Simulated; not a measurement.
**Al16H2O25 slab: single point**

The task, for Al16H2O25 slab: 14 runs in a chain (single point).

Method: DFT PBE, scalar-relativistic, plane waves, PAW.

**1. The starting structure**

The structure is triclinic, space group P1 (No. 1). Conventional cell: a = 5.181 Å, b = 9.617 Å, c = 21.050 Å, α = 90.00°, β = 90.00°, γ = 90.00°. O (site symmetry 1) has 3 Al at 1.87 to 1.99 Å as nearest neighbours. Around Al (site symmetry 1) lie 5 O at 1.87 to 1.99 Å. Only part of the 43 independent sites is listed.

Structure file:

```cif
data_structure
_symmetry_space_group_name_H-M 'P 1'
_symmetry_Int_Tables_number 1
_cell_length_a 9.6174
_cell_length_b 5.1814
_cell_length_c 21.0500
_cell_angle_alpha 90.000
_cell_angle_beta 90.000
_cell_angle_gamma 90.000
_cell_volume 1048.97
loop_
_atom_site_label
_atom_site_type_symbol
_atom_site_fract_x
_atom_site_fract_y
_atom_site_fract_z
_atom_site_occupancy
O1 O 0.82654 0.16653 0.01812 1
O2 O 0.32654 0.16653 0.01812 1
O3 O 0.92346 0.66653 0.01812 1
O4 O 0.42346 0.66653 0.01812 1
Al1 Al 0.50000 0.31620 0.03514 1
Al2 Al 0.00000 0.31620 0.03514 1
Al3 Al 0.75000 0.81620 0.03514 1
Al4 Al 0.25000 0.81620 0.03514 1
O5 O 0.59691 0.03467 0.06927 1
O6 O 0.09691 0.03467 0.06927 1
O7 O 0.65309 0.53467 0.06927 1
O8 O 0.15309 0.53467 0.06927 1
Al5 Al 0.75000 0.25315 0.10340 1
Al6 Al 0.25000 0.25315 0.10340 1
Al7 Al 0.50000 0.75315 0.10340 1
Al8 Al 0.00000 0.75315 0.10340 1
O9 O 0.92346 0.40282 0.12041 1
O10 O 0.42346 0.40282 0.12041 1
O11 O 0.82654 0.90282 0.12041 1
O12 O 0.32654 0.90282 0.12041 1
O13 O 0.67440 0.24349 0.18402 1
O14 O 0.17107 0.24084 0.18265 1
O15 O 0.57697 0.74440 0.18269 1
O16 O 0.08102 0.73618 0.18214 1
Al9 Al 0.49956 0.38356 0.20438 1
Al10 Al 0.99422 0.38061 0.20222 1
Al11 Al 0.75236 0.89173 0.20374 1
Al12 Al 0.25471 0.88341 0.20363 1
O17 O 0.90440 0.09720 0.23802 1
O18 O 0.40104 0.10224 0.24134 1
O19 O 0.84865 0.60603 0.23859 1
O20 O 0.34547 0.60131 0.24118 1
Al13 Al 0.73792 0.32262 0.27140 1
Al14 Al 0.23259 0.31557 0.26501 1
Al15 Al 0.51588 0.81653 0.26553 1
Al16 Al 0.01456 0.81423 0.26241 1
O21 O 0.57751 0.49178 0.28507 1
O22 O 0.07417 0.48489 0.28706 1
O23 O 0.67023 0.99012 0.28605 1
O24 O 0.16758 0.98904 0.28536 1
O25 O 0.85425 0.37071 0.34915 1
H1 H 0.85542 0.22292 0.37746 1
H2 H 0.93890 0.38814 0.33405 1
```

**2. Single point: Al16H2O25 slab, no spin**

Input file input.yaml:

```yaml
crystal:
  lattice:
    - [9.61745, 0.0, 0.0]
    - [0.0, 5.18143, 0.0]
    - [0.0, 0.0, 21.05]
  atoms:
    - { symbol: O, position: [0.826543, 0.166527, 0.018125] }
    - { symbol: O, position: [0.326543, 0.166527, 0.018125] }
    - { symbol: O, position: [0.923457, 0.666527, 0.018125] }
    - { symbol: O, position: [0.423457, 0.666527, 0.018125] }
    - { symbol: Al, position: [0.5, 0.316198, 0.035141] }
    - { symbol: Al, position: [0.0, 0.316198, 0.035141] }
    - { symbol: Al, position: [0.75, 0.816198, 0.035141] }
    - { symbol: Al, position: [0.25, 0.816198, 0.035141] }
    - { symbol: O, position: [0.596914, 0.034672, 0.069268] }
    - { symbol: O, position: [0.096914, 0.034672, 0.069268] }
    - { symbol: O, position: [0.653086, 0.534672, 0.069268] }
    - { symbol: O, position: [0.153086, 0.534672, 0.069268] }
    - { symbol: Al, position: [0.75, 0.253146, 0.103396] }
    - { symbol: Al, position: [0.25, 0.253146, 0.103396] }
    - { symbol: Al, position: [0.5, 0.753146, 0.103396] }
    - { symbol: Al, position: [0.0, 0.753146, 0.103396] }
    - { symbol: O, position: [0.923457, 0.402817, 0.120412] }
    - { symbol: O, position: [0.423457, 0.402817, 0.120412] }
    - { symbol: O, position: [0.826543, 0.902817, 0.120412] }
    - { symbol: O, position: [0.326543, 0.902817, 0.120412] }
    - { symbol: O, position: [0.6744022, 0.2434912, 0.1840226] }
    - { symbol: O, position: [0.1710656, 0.2408433, 0.1826529] }
    - { symbol: O, position: [0.5769672, 0.7444001, 0.1826855] }
    - { symbol: O, position: [0.08102, 0.7361814, 0.1821407] }
    - { symbol: Al, position: [0.4995594, 0.3835559, 0.2043808] }
    - { symbol: Al, position: [-0.0057817, 0.3806076, 0.202217] }
    - { symbol: Al, position: [0.7523563, 0.8917271, 0.2037416] }
    - { symbol: Al, position: [0.2547136, 0.88341, 0.2036277] }
    - { symbol: O, position: [0.9044045, 0.0972024, 0.2380226] }
    - { symbol: O, position: [0.4010385, 0.102242, 0.2413397] }
    - { symbol: O, position: [0.8486487, 0.6060335, 0.2385911] }
    - { symbol: O, position: [0.3454696, 0.6013066, 0.2411805] }
    - { symbol: Al, position: [0.7379193, 0.3226186, 0.2714033] }
    - { symbol: Al, position: [0.232594, 0.3155665, 0.2650143] }
    - { symbol: Al, position: [0.515877, 0.8165261, 0.2655275] }
    - { symbol: Al, position: [0.0145617, 0.8142294, 0.2624131] }
    - { symbol: O, position: [0.5775107, 0.4917785, 0.2850744] }
    - { symbol: O, position: [0.0741682, 0.4848925, 0.2870609] }
    - { symbol: O, position: [0.6702277, 0.9901227, 0.2860484] }
    - { symbol: O, position: [0.1675781, 0.9890378, 0.2853583] }
    - { symbol: O, position: [0.8542507, 0.3707142, 0.3491461] }
    - { symbol: H, position: [0.8554167, 0.2229232, 0.3774571] }
    - { symbol: H, position: [0.9388968, 0.3881419, 0.33405] }
scf:
  occupations: { method: fixed }
output:
  forces: true
hamiltonian:
  xc: pbe
kpoints:
  mp_grid: { grid: [2, 4, 1] }
```

Run with:

```bash
$ dft run input.yaml --threads 8 --pin off --max-ram 16384MiB --backend cpu --events-out ev --progress --plain --runs-dir out
```

Log, cut to the lines that bear on the results:

```text
Warning: RAYON_NUM_THREADS=8 ignored (pool sized by the plan → 8); use --threads N
[...]
Pseudopotentials: kind: paw
Pseudopotential: O, paw, valence charge 6, recommended cutoff 420 eV (normal), O.paw
Pseudopotential: Al, paw, valence charge 3, recommended cutoff 420 eV (normal), Al.paw
Pseudopotential: H, paw, valence charge 1, recommended cutoff 420 eV (normal), H.paw
Functional definition: PBE
[...]
Crystal: 43 atoms, lattice volume = 1048.967 Å³
Basis set: ecut = 420 eV, 20495 PW (Γ), exchange–correlation on 144×72×288 points (8 copies of the dense FFT grid, shifted against one another)
Bands: 143, of which v1, the nominal top of the filled ones, is band 100 counted from 1 (99 counted from 0)
[...]
SCF iter   8: F=-22866.649067 eV  HF=-22866.649067 eV  |F-HF|=6.98e-9  |Δ(HF+E_count)|=   4.90e-7  Δρ=2.40e-6  dr2=4.42e-8  ethr=5.00e-11  ⟨swp⟩=5.0  Hψ=3028  notcnv=0
[...]
SCF converged after 8 iterations
Free energy (F): -22866.649067 eV
[...]
E sigma→0 (E₀):  -22866.649067 eV
Fermi energy:    -0.652426 eV
[...]
--- Forces (eV/Å), atoms counted from 1 ---
  atom   1  O      0.09863807    -0.70881737     0.02235489
  atom   2  O      0.06605367    -0.74123318     0.04205615
  atom   3  O     -0.06262546    -0.74171644     0.04242242
  atom   4  O     -0.09659638    -0.71950394     0.03617828
  atom   5  Al    -2.60351565     0.95998805     1.27709524
  atom   6  Al    -2.62881312     0.96249708     1.21145304
  atom   7  Al     2.62760085     0.96454127     1.30152724
  atom   8  Al     2.62279142     0.94291437     1.23046593
[...]
```

Wall time 4 s (8 threads of Intel Xeon 6975P-C (Granite Rapids), shared host); peak memory 2.8 GiB.

**3. Single point**

Input file input.yaml:

```yaml
crystal:
  lattice:
    - [9.61745, 0.0, 0.0]
    - [0.0, 5.18143, 0.0]
    - [0.0, 0.0, 21.05]
  atoms:
    - { symbol: O, position: [0.826543, 0.166527, 0.018125] }
    - { symbol: O, position: [0.326543, 0.166527, 0.018125] }
    - { symbol: O, position: [0.923457, 0.666527, 0.018125] }
    - { symbol: O, position: [0.423457, 0.666527, 0.018125] }
    - { symbol: Al, position: [0.5, 0.316198, 0.035141] }
    - { symbol: Al, position: [0.0, 0.316198, 0.035141] }
    - { symbol: Al, position: [0.75, 0.816198, 0.035141] }
    - { symbol: Al, position: [0.25, 0.816198, 0.035141] }
    - { symbol: O, position: [0.596914, 0.034672, 0.069268] }
    - { symbol: O, position: [0.096914, 0.034672, 0.069268] }
    - { symbol: O, position: [0.653086, 0.534672, 0.069268] }
    - { symbol: O, position: [0.153086, 0.534672, 0.069268] }
    - { symbol: Al, position: [0.75, 0.253146, 0.103396] }
    - { symbol: Al, position: [0.25, 0.253146, 0.103396] }
    - { symbol: Al, position: [0.5, 0.753146, 0.103396] }
    - { symbol: Al, position: [0.0, 0.753146, 0.103396] }
    - { symbol: O, position: [0.923457, 0.402817, 0.120412] }
    - { symbol: O, position: [0.423457, 0.402817, 0.120412] }
    - { symbol: O, position: [0.826543, 0.902817, 0.120412] }
    - { symbol: O, position: [0.326543, 0.902817, 0.120412] }
    - { symbol: O, position: [0.6745048, 0.2430728, 0.1839014] }
    - { symbol: O, position: [0.1709284, 0.2412642, 0.1826996] }
    - { symbol: O, position: [0.5769708, 0.7440204, 0.182703] }
    - { symbol: O, position: [0.081046, 0.7360776, 0.1822698] }
    - { symbol: Al, position: [0.5002306, 0.3831956, 0.2043682] }
    - { symbol: Al, position: [-0.00611, 0.3811464, 0.202104] }
    - { symbol: Al, position: [0.7522482, 0.8923304, 0.2037854] }
    - { symbol: Al, position: [0.2547974, 0.883011, 0.2036268] }
    - { symbol: O, position: [0.904443, 0.0983026, 0.2381414] }
    - { symbol: O, position: [0.401127, 0.102071, 0.2412898] }
    - { symbol: O, position: [0.8491368, 0.606858, 0.2386694] }
    - { symbol: O, position: [0.3454974, 0.6012044, 0.241289] }
    - { symbol: Al, position: [0.7384582, 0.3221724, 0.2723612] }
    - { symbol: Al, position: [0.23326, 0.314939, 0.2649212] }
    - { symbol: Al, position: [0.515965, 0.8160044, 0.26556] }
    - { symbol: Al, position: [0.0142038, 0.8155426, 0.2624644] }
    - { symbol: O, position: [0.5777038, 0.491365, 0.2851236] }
    - { symbol: O, position: [0.0748678, 0.485413, 0.2874646] }
    - { symbol: O, position: [0.6701408, 0.9898208, 0.2859856] }
    - { symbol: O, position: [0.1676264, 0.9891802, 0.2853372] }
    - { symbol: O, position: [0.8544718, 0.3685508, 0.3494054] }
    - { symbol: H, position: [0.8556378, 0.2207598, 0.3777164] }
    - { symbol: H, position: [0.9444532, 0.3901016, 0.33317] }
scf:
  occupations: { method: fixed }
output:
  forces: true
hamiltonian:
  xc: pbe
kpoints:
  mp_grid: { grid: [2, 4, 1] }
```

Run with:

```bash
$ dft run input.yaml --threads 8 --pin off --max-ram 16384MiB --backend cpu --events-out ev --progress --plain --runs-dir out
```

Log, cut to the lines that bear on the results:

```text
[...]
SCF converged after 8 iterations
Free energy (F): -22866.985290 eV
[...]
E sigma→0 (E₀):  -22866.985290 eV
Fermi energy:    -0.659440 eV
[...]
--- Forces (eV/Å), atoms counted from 1 ---
  atom   1  O      0.10254396    -0.70708500     0.02365066
  atom   2  O      0.06213278    -0.74300428     0.04316596
  atom   3  O     -0.05977567    -0.74319458     0.04480025
  atom   4  O     -0.09970216    -0.71793815     0.03602905
  atom   5  Al    -2.60227150     0.96048845     1.28117855
  atom   6  Al    -2.63035461     0.96239860     1.20421896
  atom   7  Al     2.62337763     0.96447632     1.30311415
  atom   8  Al     2.62670858     0.94248139     1.22498351
[...]
```

It took 4 s on 8 threads of Intel Xeon 6975P-C (Granite Rapids), shared host; peak memory 2.9 GiB.

**4. Single point**

Input file input.yaml:

```yaml
crystal:
  lattice:
    - [9.61745, 0.0, 0.0]
    - [0.0, 5.18143, 0.0]
    - [0.0, 0.0, 21.05]
  atoms:
    - { symbol: O, position: [0.826543, 0.166527, 0.018125] }
    - { symbol: O, position: [0.326543, 0.166527, 0.018125] }
    - { symbol: O, position: [0.923457, 0.666527, 0.018125] }
    - { symbol: O, position: [0.423457, 0.666527, 0.018125] }
    - { symbol: Al, position: [0.5, 0.316198, 0.035141] }
    - { symbol: Al, position: [0.0, 0.316198, 0.035141] }
    - { symbol: Al, position: [0.75, 0.816198, 0.035141] }
    - { symbol: Al, position: [0.25, 0.816198, 0.035141] }
    - { symbol: O, position: [0.596914, 0.034672, 0.069268] }
    - { symbol: O, position: [0.096914, 0.034672, 0.069268] }
    - { symbol: O, position: [0.653086, 0.534672, 0.069268] }
    - { symbol: O, position: [0.153086, 0.534672, 0.069268] }
    - { symbol: Al, position: [0.75, 0.253146, 0.103396] }
    - { symbol: Al, position: [0.25, 0.253146, 0.103396] }
    - { symbol: Al, position: [0.5, 0.753146, 0.103396] }
    - { symbol: Al, position: [0.0, 0.753146, 0.103396] }
    - { symbol: O, position: [0.923457, 0.402817, 0.120412] }
    - { symbol: O, position: [0.423457, 0.402817, 0.120412] }
    - { symbol: O, position: [0.826543, 0.902817, 0.120412] }
    - { symbol: O, position: [0.326543, 0.902817, 0.120412] }
    - { symbol: O, position: [0.6746074, 0.2426544, 0.1837802] }
    - { symbol: O, position: [0.1707912, 0.2416851, 0.1827463] }
    - { symbol: O, position: [0.5769744, 0.7436407, 0.1827205] }
    - { symbol: O, position: [0.081072, 0.7359738, 0.1823989] }
    - { symbol: Al, position: [0.5009018, 0.3828353, 0.2043556] }
    - { symbol: Al, position: [-0.0064384, 0.3816852, 0.201991] }
    - { symbol: Al, position: [0.7521401, 0.8929337, 0.2038292] }
    - { symbol: Al, position: [0.2548812, 0.882612, 0.2036259] }
    - { symbol: O, position: [0.9044815, 0.0994028, 0.2382602] }
    - { symbol: O, position: [0.4012155, 0.1019, 0.2412399] }
    - { symbol: O, position: [0.8496249, 0.6076825, 0.2387477] }
    - { symbol: O, position: [0.3455252, 0.6011022, 0.2413975] }
    - { symbol: Al, position: [0.7389971, 0.3217262, 0.2733191] }
    - { symbol: Al, position: [0.233926, 0.3143115, 0.2648281] }
    - { symbol: Al, position: [0.516053, 0.8154827, 0.2655925] }
    - { symbol: Al, position: [0.0138459, 0.8168558, 0.2625157] }
    - { symbol: O, position: [0.5778969, 0.4909515, 0.2851728] }
    - { symbol: O, position: [0.0755674, 0.4859335, 0.2878683] }
    - { symbol: O, position: [0.6700539, 0.9895189, 0.2859228] }
    - { symbol: O, position: [0.1676747, 0.9893226, 0.2853161] }
    - { symbol: O, position: [0.8546929, 0.3663874, 0.3496647] }
    - { symbol: H, position: [0.8558589, 0.2185964, 0.3779757] }
    - { symbol: H, position: [0.9500096, 0.3920613, 0.33229] }
scf:
  occupations: { method: fixed }
output:
  forces: true
hamiltonian:
  xc: pbe
kpoints:
  mp_grid: { grid: [2, 4, 1] }
```

Run with:

```bash
$ dft run input.yaml --threads 8 --pin off --max-ram 16384MiB --backend cpu --events-out ev --progress --plain --runs-dir out
```

Log, cut to the lines that bear on the results:

```text
[...]
SCF converged after 8 iterations
Free energy (F): -22867.135604 eV
[...]
E sigma→0 (E₀):  -22867.135604 eV
Fermi energy:    -0.669722 eV
[...]
--- Forces (eV/Å), atoms counted from 1 ---
  atom   1  O      0.10672070    -0.70524679     0.02518705
  atom   2  O      0.05788629    -0.74483973     0.04484077
  atom   3  O     -0.05651346    -0.74473707     0.04754336
  atom   4  O     -0.10313417    -0.71630493     0.03630844
  atom   5  Al    -2.60059203     0.96089997     1.28486302
  atom   6  Al    -2.63263659     0.96241177     1.19625163
  atom   7  Al     2.61904035     0.96448990     1.30459003
  atom   8  Al     2.63104327     0.94204853     1.21853148
[...]
```

Wall time 3.9 s (8 threads of Intel Xeon 6975P-C (Granite Rapids), shared host); peak memory 2.9 GiB.

**5. Single point**

Input file input.yaml:

```yaml
crystal:
  lattice:
    - [9.61745, 0.0, 0.0]
    - [0.0, 5.18143, 0.0]
    - [0.0, 0.0, 21.05]
  atoms:
    - { symbol: O, position: [0.826543, 0.166527, 0.018125] }
    - { symbol: O, position: [0.326543, 0.166527, 0.018125] }
    - { symbol: O, position: [0.923457, 0.666527, 0.018125] }
    - { symbol: O, position: [0.423457, 0.666527, 0.018125] }
    - { symbol: Al, position: [0.5, 0.316198, 0.035141] }
    - { symbol: Al, position: [0.0, 0.316198, 0.035141] }
    - { symbol: Al, position: [0.75, 0.816198, 0.035141] }
    - { symbol: Al, position: [0.25, 0.816198, 0.035141] }
    - { symbol: O, position: [0.596914, 0.034672, 0.069268] }
    - { symbol: O, position: [0.096914, 0.034672, 0.069268] }
    - { symbol: O, position: [0.653086, 0.534672, 0.069268] }
    - { symbol: O, position: [0.153086, 0.534672, 0.069268] }
    - { symbol: Al, position: [0.75, 0.253146, 0.103396] }
    - { symbol: Al, position: [0.25, 0.253146, 0.103396] }
    - { symbol: Al, position: [0.5, 0.753146, 0.103396] }
    - { symbol: Al, position: [0.0, 0.753146, 0.103396] }
    - { symbol: O, position: [0.923457, 0.402817, 0.120412] }
    - { symbol: O, position: [0.423457, 0.402817, 0.120412] }
    - { symbol: O, position: [0.826543, 0.902817, 0.120412] }
    - { symbol: O, position: [0.326543, 0.902817, 0.120412] }
    - { symbol: O, position: [0.67471, 0.242236, 0.183659] }
    - { symbol: O, position: [0.170654, 0.242106, 0.182793] }
    - { symbol: O, position: [0.576978, 0.743261, 0.182738] }
    - { symbol: O, position: [0.081098, 0.73587, 0.182528] }
    - { symbol: Al, position: [0.501573, 0.382475, 0.204343] }
    - { symbol: Al, position: [-0.0067667, 0.382224, 0.201878] }
    - { symbol: Al, position: [0.752032, 0.893537, 0.203873] }
    - { symbol: Al, position: [0.254965, 0.882213, 0.203625] }
    - { symbol: O, position: [0.90452, 0.100503, 0.238379] }
    - { symbol: O, position: [0.401304, 0.101729, 0.24119] }
    - { symbol: O, position: [0.850113, 0.608507, 0.238826] }
    - { symbol: O, position: [0.345553, 0.601, 0.241506] }
    - { symbol: Al, position: [0.739536, 0.32128, 0.274277] }
    - { symbol: Al, position: [0.234592, 0.313684, 0.264735] }
    - { symbol: Al, position: [0.516141, 0.814961, 0.265625] }
    - { symbol: Al, position: [0.013488, 0.818169, 0.262567] }
    - { symbol: O, position: [0.57809, 0.490538, 0.285222] }
    - { symbol: O, position: [0.076267, 0.486454, 0.288272] }
    - { symbol: O, position: [0.669967, 0.989217, 0.28586] }
    - { symbol: O, position: [0.167723, 0.989465, 0.285295] }
    - { symbol: O, position: [0.854914, 0.364224, 0.349924] }
    - { symbol: H, position: [0.85608, 0.216433, 0.378235] }
    - { symbol: H, position: [0.955566, 0.394021, 0.33141] }
scf:
  occupations: { method: fixed }
output:
  forces: true
hamiltonian:
  xc: pbe
kpoints:
  mp_grid: { grid: [2, 4, 1] }
```

Run with:

```bash
$ dft run input.yaml --threads 8 --pin off --max-ram 16384MiB --backend cpu --events-out ev --progress --plain --runs-dir out
```

Log, cut to the lines that bear on the results:

```text
Warning: RAYON_NUM_THREADS=8 ignored (pool sized by the plan → 8); use --threads N
[...]
Pseudopotentials: kind: paw
Pseudopotential: O, paw, valence charge 6, recommended cutoff 420 eV (normal), O.paw
Pseudopotential: Al, paw, valence charge 3, recommended cutoff 420 eV (normal), Al.paw
Pseudopotential: H, paw, valence charge 1, recommended cutoff 420 eV (normal), H.paw
Functional definition: PBE
[...]
Crystal: 43 atoms, lattice volume = 1048.967 Å³
[...]
Fermi energy:    -0.683214 eV
[...]
--- Forces (eV/Å), atoms counted from 1 ---
  atom   1  O      0.11116094    -0.70330739     0.02696489
  atom   2  O      0.05331837    -0.74673541     0.04705715
  atom   3  O     -0.05284901    -0.74634084     0.05064080
  atom   4  O     -0.10688836    -0.71460966     0.03702087
  atom   5  Al    -2.59848395     0.96122652     1.28815428
  atom   6  Al    -2.63563639     0.96253028     1.18756294
  atom   7  Al     2.61459427     0.96458161     1.30595368
  atom   8  Al     2.63578706     0.94161369     1.21112977
[...]
```

It took 4 s on 8 threads of Intel Xeon 6975P-C (Granite Rapids), shared host; peak memory 2.8 GiB.

**6. Single point**

Input file input.yaml:

```yaml
crystal:
  lattice:
    - [9.61745, 0.0, 0.0]
    - [0.0, 5.18143, 0.0]
    - [0.0, 0.0, 21.05]
  atoms:
    - { symbol: O, position: [0.826543, 0.166527, 0.018125] }
    - { symbol: O, position: [0.326543, 0.166527, 0.018125] }
    - { symbol: O, position: [0.923457, 0.666527, 0.018125] }
    - { symbol: O, position: [0.423457, 0.666527, 0.018125] }
    - { symbol: Al, position: [0.5, 0.316198, 0.035141] }
    - { symbol: Al, position: [0.0, 0.316198, 0.035141] }
    - { symbol: Al, position: [0.75, 0.816198, 0.035141] }
    - { symbol: Al, position: [0.25, 0.816198, 0.035141] }
    - { symbol: O, position: [0.596914, 0.034672, 0.069268] }
    - { symbol: O, position: [0.096914, 0.034672, 0.069268] }
    - { symbol: O, position: [0.653086, 0.534672, 0.069268] }
    - { symbol: O, position: [0.153086, 0.534672, 0.069268] }
    - { symbol: Al, position: [0.75, 0.253146, 0.103396] }
    - { symbol: Al, position: [0.25, 0.253146, 0.103396] }
    - { symbol: Al, position: [0.5, 0.753146, 0.103396] }
    - { symbol: Al, position: [0.0, 0.753146, 0.103396] }
    - { symbol: O, position: [0.923457, 0.402817, 0.120412] }
    - { symbol: O, position: [0.423457, 0.402817, 0.120412] }
    - { symbol: O, position: [0.826543, 0.902817, 0.120412] }
    - { symbol: O, position: [0.326543, 0.902817, 0.120412] }
    - { symbol: O, position: [0.6748639, 0.2416084, 0.1834772] }
    - { symbol: O, position: [0.1704482, 0.2427374, 0.182863] }
    - { symbol: O, position: [0.5769834, 0.7426914, 0.1827643] }
    - { symbol: O, position: [0.081137, 0.7357143, 0.1827216] }
    - { symbol: Al, position: [0.5025798, 0.3819346, 0.2043241] }
    - { symbol: Al, position: [-0.0072592, 0.3830322, 0.2017085] }
    - { symbol: Al, position: [0.7518699, 0.894442, 0.2039387] }
    - { symbol: Al, position: [0.2550907, 0.8816145, 0.2036236] }
    - { symbol: O, position: [0.9045777, 0.1021533, 0.2385572] }
    - { symbol: O, position: [0.4014368, 0.1014725, 0.2411152] }
    - { symbol: O, position: [0.8508452, 0.6097438, 0.2389434] }
    - { symbol: O, position: [0.3455947, 0.6008467, 0.2416688] }
    - { symbol: Al, position: [0.7403444, 0.3206107, 0.2757138] }
    - { symbol: Al, position: [0.235591, 0.3127428, 0.2645954] }
    - { symbol: Al, position: [0.516273, 0.8141785, 0.2656738] }
    - { symbol: Al, position: [0.0129512, 0.8201388, 0.262644] }
    - { symbol: O, position: [0.5783796, 0.4899178, 0.2852958] }
    - { symbol: O, position: [0.0773164, 0.4872348, 0.2888776] }
    - { symbol: O, position: [0.6698366, 0.9887642, 0.2857658] }
    - { symbol: O, position: [0.1677955, 0.9896786, 0.2852634] }
    - { symbol: O, position: [0.8552456, 0.3609789, 0.350313] }
    - { symbol: H, position: [0.8491152, 0.2400545, 0.3853604] }
    - { symbol: H, position: [0.9639006, 0.3969606, 0.33009] }
scf:
  occupations: { method: fixed }
output:
  forces: true
hamiltonian:
  xc: pbe
kpoints:
  mp_grid: { grid: [2, 4, 1] }
```

Run with:

```bash
$ dft run input.yaml --threads 8 --pin off --max-ram 16384MiB --backend cpu --events-out ev --progress --plain --runs-dir out
```

Log, cut to the lines that bear on the results:

```text
[...]
SCF converged after 8 iterations
Free energy (F): -22867.103684 eV
[...]
E sigma→0 (E₀):  -22867.103684 eV
Fermi energy:    -0.673644 eV
[...]
--- Forces (eV/Å), atoms counted from 1 ---
  atom   1  O      0.11828768    -0.70034718     0.02337456
  atom   2  O      0.04616615    -0.74975377     0.04554075
  atom   3  O     -0.04648855    -0.74875473     0.04895411
  atom   4  O     -0.11359202    -0.71192242     0.03296533
  atom   5  Al    -2.59254783     0.96143196     1.30030524
  atom   6  Al    -2.64138459     0.96326196     1.18258245
  atom   7  Al     2.60727501     0.96476033     1.31672792
  atom   8  Al     2.64190192     0.94069530     1.20590478
[...]
```

Run time: 4 s. Hardware: 8 threads of Intel Xeon 6975P-C (Granite Rapids), shared host; peak memory 2.9 GiB.

[end of part 1 of 3]
